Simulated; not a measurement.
# InSb: response at fixed volumes

Aim: for InSb, find the volume at zero pressure and compute its response at set volumes.

Method: DFT HSE06, scalar-relativistic, plane waves, PAW.

**1. The system as given**

The structure is cubic, space group F-43m (No. 216). The conventional cell has a = 6.443 Å, b = 6.443 Å, c = 6.443 Å, α = 90.00°, β = 90.00°, γ = 90.00°. Around In (site symmetry -43m) lie 4 Sb at 2.79 Å. Sb (site symmetry -43m) is surrounded by 4 In at 2.79 Å.

Structure file:

```xyz
2
Lattice="0.0000 3.2216 3.2216 3.2216 0.0000 3.2216 3.2216 3.2216 0.0000" Properties=species:S:1:pos:R:3 pbc="T T T"
In    0.0000    0.0000    0.0000
Sb    1.6108    1.6108    1.6108
```

This is a trial structure built by rule; it need not be a known or stable form of this composition.

This is a trial structure, the zincblende prototype, and another one may lie lower.

**2. Seeking zero pressure, try 1**

Input file input.yaml:

```yaml
crystal:
  lattice:
    - [0.0, 3.2216145021, 3.2216145021]
    - [3.2216145021, 0.0, 3.2216145021]
    - [3.2216145021, 3.2216145021, 0.0]
  atoms:
    - { symbol: In, position: [0.0, 0.0, 0.0] }
    - { symbol: Sb, position: [0.25, 0.25, 0.25] }
basis:
  ecutwfc: 420
kpoints:
  mp_grid: { grid: [6, 6, 6] }
hamiltonian:
  xc: hse06
scf:
  occupations: { method: gaussian, width: 0.05 }
output:
  forces: true
  stress: true
  eigenvalues: true
```

On the command line:

```bash
dft run input.yaml --threads 4 --pin off --max-ram 12288MiB --backend cpu --events-out ev --progress --plain --runs-dir out
```

Log, cut to the lines that bear on the results:

```text
Warning: output.stress: scf.convergence.dr2_threshold = 1e-7 eV (the SCF's general default) is looser than the 2e-10 eV advised for a printed stress (1e-10 eV for each atom of the cell: 2). What an SCF threshold leaves in a stress goes as its square root, and in the free energy as the [...]
Warning: output.stress: scf.exx.energy_threshold = 1e-6 eV is looser than the 2e-8 eV advised for a stress under a hybrid functional (1e-8 eV for each atom of the cell: 2). Every SCF of the exchange loop can meet its threshold on dr2 while the loop round them stops early: no threshold on [...]
Warning: RAYON_NUM_THREADS=4 ignored (pool sized by the plan → 4); use --threads N
[...]
Pseudopotentials: kind: paw
Pseudopotential: In, paw, valence charge 13, recommended cutoff 420 eV (normal), In.paw
Pseudopotential: Sb, paw, valence charge 15, recommended cutoff 420 eV (normal), Sb.paw
Functional definition: HSE06
[...]
Crystal: 2 atoms, lattice volume = 66.873 Å³
Basis set: ecut = 420 eV, 1291 PW (Γ), exchange–correlation on 64×64×64 points (8 copies of the dense FFT grid, shifted against one another)
Bands: 18, of which v1, the nominal top of the filled ones, is band 14 counted from 1 (13 counted from 0)
Symmetry: 24 space group operations
Space group: F-43m (ITA 216), of the structure as read, at distance tolerance 4.1e-5 Å
k-points: 16 of 216 (time reversal used)
[...]
SCF iter   1: F=—  HF=-12082.495117 eV  |F-HF|=—  |Δ(HF+E_count)|=         —  Δρ=1.88e-3  dr2=5.50e-3  ethr=1.77e-3  ⟨swp⟩=7.4  Hψ=1220  notcnv=0
[...]
Frozen-core exchange: fock
[...]
SCF 2 stopped early in 5 iterations: F = -12090.863008 eV  dr2 = 3.52e-6
hybrid outer 1: dexx = +8.020e-3 eV, tail = 3.78e-5 eV
[...]
Frozen-core exchange: fock
[...]
SCF iter   4: F=-12090.862870 eV  HF=-12090.862870 eV  |F-HF|=5.17e-10  |Δ(HF+E_count)|=   2.23e-9  Δρ=1.28e-6  dr2=1.95e-9  ethr=1.09e-10  ⟨swp⟩=3.9  Hψ=684  notcnv=0
[...]
hybrid outer 2: dexx = +3.873e-7 eV, tail = 9.48e-9 eV, Δε = 2.93e-3 eV (about 8.73e-5 eV left of the loop's levels)
hybrid SCF converged: 2 outer / 9 inner (+7 warm-up), last move |dexx| = 3.87e-7 eV, tail = 9.48e-9 eV
Stability not checked: this state was not tested for a lower state beside it, because the functional holds exact exchange (a hybrid, or Hartree-Fock), whose exchange loop this test does not read (fock_operator; see scf.lower_state_search)
Free energy (F): -12090.862870 eV
Frozen-core exchange: fock
[...]
E sigma→0 (E₀):  -12090.862870 eV
Fermi energy:    7.566034 eV
[...]
--- Forces (eV/Å), atoms counted from 1 ---
  atom   1  In     0.00000000    -0.00000000    -0.00000000
  atom   2  Sb    -0.00000000     0.00000000    -0.00000000
[...]
--- Stress (GPa, compression-positive) ---
        2.365530       0.000000       0.000000
       -0.000000       2.365530       0.000000
       -0.000000       0.000000       2.365530
  P = ⅓ Tr σ = 2.3655 GPa (23.655 kbar)
--- Band table (eV; the first three rows and the last of 16) ---
  k-point 0: bands = ["-23.5671", "-23.5671", "-23.5671", "-23.5456", "-23.5456", "-9.2170", "-9.2170", "-9.2170", "-9.1190", "-9.1190", "-4.6386", "7.2611", "7.2611", "7.2611", "7.8665", "10.8556", "10.8556", "10.8556"]
[...]
```

Wall time 19 s (4 threads of Arm Neoverse V2, shared host); peak memory 2 GiB.

**3. Seeking zero pressure, try 2**

Input file input.yaml:

```yaml
crystal:
  lattice:
    - [0.0, 3.2426458624, 3.2426458624]
    - [3.2426458624, 0.0, 3.2426458624]
    - [3.2426458624, 3.2426458624, 0.0]
  atoms:
    - { symbol: In, position: [0.0, 0.0, 0.0] }
    - { symbol: Sb, position: [0.25, 0.25, 0.25] }
basis:
  ecutwfc: 420
kpoints:
  mp_grid: { grid: [4, 4, 4] }
hamiltonian:
  xc: hse06
scf:
  occupations: { method: gaussian, width: 0.05 }
output:
  forces: true
  stress: true
  eigenvalues: true
```

On the command line:

```bash
dft run input.yaml --threads 4 --pin off --max-ram 12288MiB --backend cpu --events-out ev --progress --plain --runs-dir out
```

Log, cut to the lines that bear on the results:

```text
Warning: output.stress: scf.convergence.dr2_threshold = 1e-7 eV (the SCF's general default) is looser than the 2e-10 eV advised for a printed stress (1e-10 eV for each atom of the cell: 2). What an SCF threshold leaves in a stress goes as its square root, and in the free energy as the [...]
Warning: output.stress: scf.exx.energy_threshold = 1e-6 eV is looser than the 2e-8 eV advised for a stress under a hybrid functional (1e-8 eV for each atom of the cell: 2). Every SCF of the exchange loop can meet its threshold on dr2 while the loop round them stops early: no threshold on [...]
Warning: RAYON_NUM_THREADS=4 ignored (pool sized by the plan → 4); use --threads N
[...]
Pseudopotentials: kind: paw
Pseudopotential: In, paw, valence charge 13, recommended cutoff 420 eV (normal), In.paw
Pseudopotential: Sb, paw, valence charge 15, recommended cutoff 420 eV (normal), Sb.paw
Functional definition: HSE06
[...]
Crystal: 2 atoms, lattice volume = 68.191 Å³
Basis set: ecut = 420 eV, 1363 PW (Γ), exchange–correlation on 64×64×64 points (8 copies of the dense FFT grid, shifted against one another)
[...]
SCF iter   4: F=-12090.761642 eV  HF=-12090.761642 eV  |F-HF|=5.46e-10  |Δ(HF+E_count)|=   6.98e-9  Δρ=1.12e-6  dr2=9.75e-10  ethr=7.15e-11  ⟨swp⟩=3.9  Hψ=379  notcnv=0  defer=2
[...]
hybrid outer 2: dexx = +4.166e-7 eV, tail = 7.58e-9 eV, Δε = 5.24e-3 eV (about 1.21e-4 eV left of the loop's levels)
hybrid SCF converged: 2 outer / 8 inner (+7 warm-up), last move |dexx| = 4.17e-7 eV, tail = 7.58e-9 eV
Stability not checked: this state was not tested for a lower state beside it, because the functional holds exact exchange (a hybrid, or Hartree-Fock), whose exchange loop this test does not read (fock_operator; see scf.lower_state_search)
Free energy (F): -12090.761642 eV
Frozen-core exchange: fock
[...]
E sigma→0 (E₀):  -12090.761642 eV
Fermi energy:    7.280500 eV
[...]
--- Forces (eV/Å), atoms counted from 1 ---
  atom   1  In     0.00000000    -0.00000000     0.00000000
  atom   2  Sb    -0.00000000     0.00000000    -0.00000000
[...]
--- Stress (GPa, compression-positive) ---
        1.491987       0.000000      -0.000000
        0.000000       1.491987       0.000000
       -0.000000       0.000000       1.491987
  P = ⅓ Tr σ = 1.4920 GPa (14.920 kbar)
--- Band table (eV; the first three rows and the last of 8) ---
  k-point 0: bands = ["-23.7226", "-23.7226", "-23.7226", "-23.7027", "-23.7027", "-9.4368", "-9.4368", "-9.4368", "-9.3453", "-9.3453", "-4.7216", "7.0182", "7.0182", "7.0182", "7.5376", "10.6197", "10.6197", "10.6197"]
[...]
```

Wall time 7.3 s (4 threads of Arm Neoverse V2, shared host); peak memory 0.88 GiB.

[end of part 1 of 2]
